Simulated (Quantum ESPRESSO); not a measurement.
# GaF (Immm) in Quantum ESPRESSO: single point with PBEsol+D3

Aim: the single point of GaF with PBEsol+D3.

All numbers are computed with Quantum ESPRESSO 7.5; they aren't measurements. Logs are shortened: lines on timing, memory, paths and dates and some standing lists are left out, and cuts for length are marked.

## Step 1: The crystal as given

It takes space group Immm (No. 71, orthorhombic). Conventional cell: a = 3.494 Å, b = 4.988 Å, c = 5.906 Å, α = 90.00°, β = 90.00°, γ = 90.00°. Ga (site symmetry mm2) is surrounded by 6 F at 2.35 to 2.40 Å. F (site symmetry m2m) is surrounded by 1 F at 1.27 Å.

The cell was built by a generator and needn't be a form met in nature.

## Step 2: Single point, PBEsol+D3

File pw.in:

```
&CONTROL
  calculation = 'scf'
  prefix = 'pwscf'
  outdir = './tmp'
  pseudo_dir = './pseudo'
  tprnfor = .true.
  tstress = .true.
  disk_io = 'low'
/
&SYSTEM
  ibrav = 0
  A = 4.24198147
  nat = 4
  ntyp = 2
  ecutwfc = 114
  nbnd = 38
  occupations = 'smearing'
  smearing = 'fd'
  degauss = 0.00734986
  vdw_corr = 'grimme-d3'
  dftd3_version = 3
/
&ELECTRONS
  conv_thr = 8d-10
  electron_maxstep = 120
  mixing_beta = 0.5
/
ATOMIC_SPECIES
Ga    69.7230 Ga.upf
F     18.9984 F.upf
CELL_PARAMETERS alat
  -0.4118791636    0.5879693364    0.6961663696
   0.4118791636   -0.5879693364    0.6961663696
   0.4118791636    0.5879693364   -0.6961663696
ATOMIC_POSITIONS alat
Ga     0.0000000000    0.0000000000    0.3568046596
Ga     0.0000000000    0.0000000000    1.0355280796
F      0.0000000000    0.7371755750    0.0000000000
F      0.0000000000    0.4387630978    0.0000000000
K_POINTS automatic
9 9 9 0 0 0
```

File pp_density.in:

```
&INPUTPP
  prefix = 'pwscf'
  outdir = './tmp'
  filplot = 'density.dat'
  plot_num = 0
/
&PLOT
  nfile = 1
  filepp(1) = 'density.dat'
  iflag = 3
  output_format = 6
  fileout = 'density.cube'
/
```

File pp_potential.in:

```
&INPUTPP
  prefix = 'pwscf'
  outdir = './tmp'
  filplot = 'potential.dat'
  plot_num = 11
/
&PLOT
  nfile = 1
  filepp(1) = 'potential.dat'
  iflag = 3
  output_format = 6
  fileout = 'potential.cube'
/
```

File pp_elf.in:

```
&INPUTPP
  prefix = 'pwscf'
  outdir = './tmp'
  filplot = 'elf.dat'
  plot_num = 8
/
&PLOT
  nfile = 1
  filepp(1) = 'elf.dat'
  iflag = 3
  output_format = 6
  fileout = 'elf.cube'
/
```

Potentials or basis: PseudoDojo 0.4 SR PBEsol stringent.

On the command line:

```
OMP_NUM_THREADS=1 pw.x -in pw.in > pw.out
OMP_NUM_THREADS=1 pp.x -in pp_density.in > pp_density.out
OMP_NUM_THREADS=1 pp.x -in pp_potential.in > pp_potential.out
OMP_NUM_THREADS=1 pp.x -in pp_elf.in > pp_elf.out
```

pw.out:

```text
This program is part of the open-source Quantum ESPRESSO suite
     for quantum simulation of materials; please cite
         "P. Giannozzi et al., J. Phys.:Condens. Matter 21 395502 (2009);
         "P. Giannozzi et al., J. Phys.:Condens. Matter 29 465901 (2017);
         "P. Giannozzi et al., J. Chem. Phys. 152 154105 (2020);
     in publications or presentations arising from this work. More details at

     Message from routine setup:
     using ibrav=0 with symmetry is DISCOURAGED, use correct ibrav instead

     G-vector sticks info
     --------------------
     sticks:   dense  smooth     PW     G-vecs:    dense   smooth      PW
     Sum        2331    2331    689                57071    57071    9181

     Using Slab Decomposition

     bravais-lattice index     =            0
     lattice parameter (alat)  =       8.0162  a.u.
     unit-cell volume          =     347.3765 (a.u.)^3
     number of atoms/cell      =            4
     number of atomic types    =            2
     number of electrons       =        56.00
     number of Kohn-Sham states=           38
     kinetic-energy cutoff     =     114.0000  Ry
     charge density cutoff     =     456.0000  Ry
     scf convergence threshold =      8.0E-10
     mixing beta               =       0.5000
     number of iterations used =            8  plain     mixing
     Exchange-correlation= PBESOL
                           (   1   4  10   8   0   0   0)

     celldm(1)=   8.016183  celldm(2)=   0.000000  celldm(3)=   0.000000
     celldm(4)=   0.000000  celldm(5)=   0.000000  celldm(6)=   0.000000

     crystal axes: (cart. coord. in units of alat)
               a(1) = (  -0.411879   0.587969   0.696166 )
               a(2) = (   0.411879  -0.587969   0.696166 )
               a(3) = (   0.411879   0.587969  -0.696166 )

     reciprocal axes: (cart. coord. in units 2 pi/alat)
               b(1) = ( -0.000000  0.850384  0.718219 )
               b(2) = (  1.213948  0.000000  0.718219 )
               b(3) = (  1.213948  0.850384  0.000000 )

     PseudoPot. # 1 for Ga read from file:
     Ga.upf
     Pseudo is Norm-conserving + core correction, Zval = 21.0
     Generated using ONCVPSP code by D. R. Hamann
     Using radial grid of 1902 points,  6 beta functions with:
                l(1) =   0
                l(2) =   0
                l(3) =   1
                l(4) =   1
                l(5) =   2
                l(6) =   2

     PseudoPot. # 2 for F  read from file:
     F.upf
     Pseudo is Norm-conserving + core correction, Zval =  7.0
     Generated using ONCVPSP code by D. R. Hamann
     Using radial grid of  832 points,  5 beta functions with:
                l(1) =   0
                l(2) =   0
                l(3) =   1
                l(4) =   1
                l(5) =   2

     atomic species   valence    mass     pseudopotential
     Ga               21.00    69.72300     Ga( 1.00)
     F                 7.00    18.99840     F ( 1.00)

      8 Sym. Ops., with inversion, found

   Cartesian axes

     site n.     atom                  positions (alat units)
         1        Ga     tau(   1) = (   0.0000000   0.0000000   0.3568047  )
         2        Ga     tau(   2) = (   0.0000000   0.0000000   1.0355281  )
         3        F      tau(   3) = (   0.0000000   0.7371756   0.0000000  )
         4        F      tau(   4) = (   0.0000000   0.4387631   0.0000000  )

     --------------------------------------------
     DFT-D3 Dispersion Correction (3-body terms):
     --------------------------------------------
       Reference C6 values for interpolation:

         atom   Coordination number   C6
         F          0.000            19.38
         F          0.998            14.27
         Ga         0.000           967.50
         Ga         0.960           843.30
         Ga         1.931           515.75
         Ga         2.923           344.63

       Values used:

         atom   Coordination number  R0_AB[au]  C6      C8
         Ga         5.887            3.740    344.63  38742.74
         Ga         5.887            3.740    344.63  38742.74
         F          3.823            2.173     14.27    244.15
         F          3.823            2.173     14.27    244.15

         Molecular C6 ( Ry / a.u.^6 ) =      1918.09

     number of k points=   125  Fermi-Dirac smearing, width (Ry)=  0.0073

     Number of k-points >= 100: set verbosity='high' to print them.

     Dense  grid:    57071 G-vectors     FFT dimensions: (  60,  60,  60)

     Initial potential from superposition of free atoms

     starting charge      55.9951, renormalised to      56.0000
     Starting wfcs are   34 randomized atomic wfcs +    4 random wfcs

     Self-consistent Calculation

     iteration #  1     ecut=   114.00 Ry     beta= 0.50
     Davidson diagonalization with overlap
     ethr =  1.00E-02,  avg # of iterations =  4.0

     Threshold (ethr) on eigenvalues was too large:
     Diagonalizing with lowered threshold

     Davidson diagonalization with overlap
     ethr =  1.55E-04,  avg # of iterations =  3.0

     total energy              =   -1089.36965103 Ry
     estimated scf accuracy    <       0.08570875 Ry

     iteration #  2     ecut=   114.00 Ry     beta= 0.50
     Davidson diagonalization with overlap
     ethr =  1.53E-04,  avg # of iterations =  2.0

     total energy              =   -1089.37219938 Ry
     estimated scf accuracy    <       0.01203711 Ry

     iteration #  3     ecut=   114.00 Ry     beta= 0.50
     Davidson diagonalization with overlap
     ethr =  2.15E-05,  avg # of iterations =  2.6

     total energy              =   -1089.37141119 Ry
     estimated scf accuracy    <       0.01599046 Ry

     iteration #  4     ecut=   114.00 Ry     beta= 0.50
     Davidson diagonalization with overlap
     ethr =  2.15E-05,  avg # of iterations =  2.0

     total energy              =   -1089.37401779 Ry
     estimated scf accuracy    <       0.00077770 Ry

     iteration #  5     ecut=   114.00 Ry     beta= 0.50
     Davidson diagonalization with overlap
     ethr =  1.39E-06,  avg # of iterations =  2.8

     total energy              =   -1089.37410478 Ry
     estimated scf accuracy    <       0.00001335 Ry

     iteration #  6     ecut=   114.00 Ry     beta= 0.50
     Davidson diagonalization with overlap
     ethr =  2.38E-08,  avg # of iterations =  2.0

     total energy              =   -1089.37410597 Ry
     estimated scf accuracy    <       0.00000077 Ry

     iteration #  7     ecut=   114.00 Ry     beta= 0.50
     Davidson diagonalization with overlap
     ethr =  1.37E-09,  avg # of iterations =  2.0

     total energy              =   -1089.37410604 Ry
     estimated scf accuracy    <       0.00000002 Ry

     iteration #  8     ecut=   114.00 Ry     beta= 0.50
     Davidson diagonalization with overlap
     ethr =  4.21E-11,  avg # of iterations =  2.0

     total energy              =   -1089.37410604 Ry
     estimated scf accuracy    <          2.1E-09 Ry

     iteration #  9     ecut=   114.00 Ry     beta= 0.50
     Davidson diagonalization with overlap
     ethr =  3.67E-12,  avg # of iterations =  2.0

     End of self-consistent calculation

     Number of k-points >= 100: set verbosity='high' to print the bands.

     the Fermi energy is    12.1459 ev

!    total energy              =   -1089.37410604 Ry
     estimated scf accuracy    <          3.3E-11 Ry
     smearing contrib. (-TS)   =      -0.00389411 Ry
     internal energy E=F+TS    =   -1089.37021194 Ry

     The total energy is F=E-TS. E is the sum of the following terms:
     one-electron contribution =    -832.02369182 Ry
     hartree contribution      =     427.72371035 Ry
     xc contribution           =    -123.31366437 Ry
     ewald contribution        =    -561.73106476 Ry
     DFT-D3 Dispersion         =      -0.02550134 Ry

     convergence has been achieved in   9 iterations

     Forces acting on atoms (cartesian axes, Ry/au):

     atom    1 type  1   force =    -0.00000000   -0.00000000   -0.07158911
     atom    2 type  1   force =    -0.00000000   -0.00000000    0.07158911
     atom    3 type  2   force =     0.00000000    0.91645304    0.00000000
     atom    4 type  2   force =    -0.00000000   -0.91645304   -0.00000000

     Total force =     1.300009     Total SCF correction =     0.000017

     Computing stress (Cartesian axis) and pressure

          total   stress  (Ry/bohr**3)                   (kbar)     P=      595.35
   0.00235879  -0.00000000   0.00000000          346.99       -0.00        0.00
   0.00000000   0.00764058   0.00000000            0.00     1123.97        0.00
   0.00000000   0.00000000   0.00214192            0.00        0.00      315.09

=------------------------------------------------------------------------------=
   JOB DONE.
=------------------------------------------------------------------------------=
```

Wall time 6.3 min (1 thread of Intel Xeon 6975P-C (Granite Rapids), shared host); peak memory 0.62 GiB.

Results:

| Quantity | Value |
| --- | --- |
| Free energy | -14821.6898 eV |
| Pressure | 59.5 GPa |
| Largest force | 23.563 eV/Å |
| Band gap on the k mesh | none (metal or under the smearing width) |

Forces in eV/Å, atoms in the order of the input:
```
Ga    0.000   0.000  -1.841
Ga    0.000   0.000   1.841
F     0.000  23.563   0.000
F     0.000 -23.563   0.000
```

Stress tensor (GPa, compression positive):
```
 34.70   0.00   0.00
  0.00 112.40   0.00
  0.00   0.00  31.51
```

Caveat: the pressure on the cell as given is tens of GPa; pairwise dispersion overbinds metals, which lowers pressure and volume; forces of over 1 eV/Å show positions far from the minimum, so gaps and moduli don't describe the material at rest.

## Step 3: The reference run

An earlier run on the cell as given: functional PBE; potentials or basis SSSP 1.3 efficiency PBE; cutoff 952 eV; density cutoff 7619 eV; k mesh 9 × 9 × 9; occupations fermi-dirac, width 0.05 eV; no spin polarisation.

- Pressure: 66.5 GPa
- Largest force: 24.414 eV/Å
- Band gap on the k mesh: none (metal or under the smearing width)
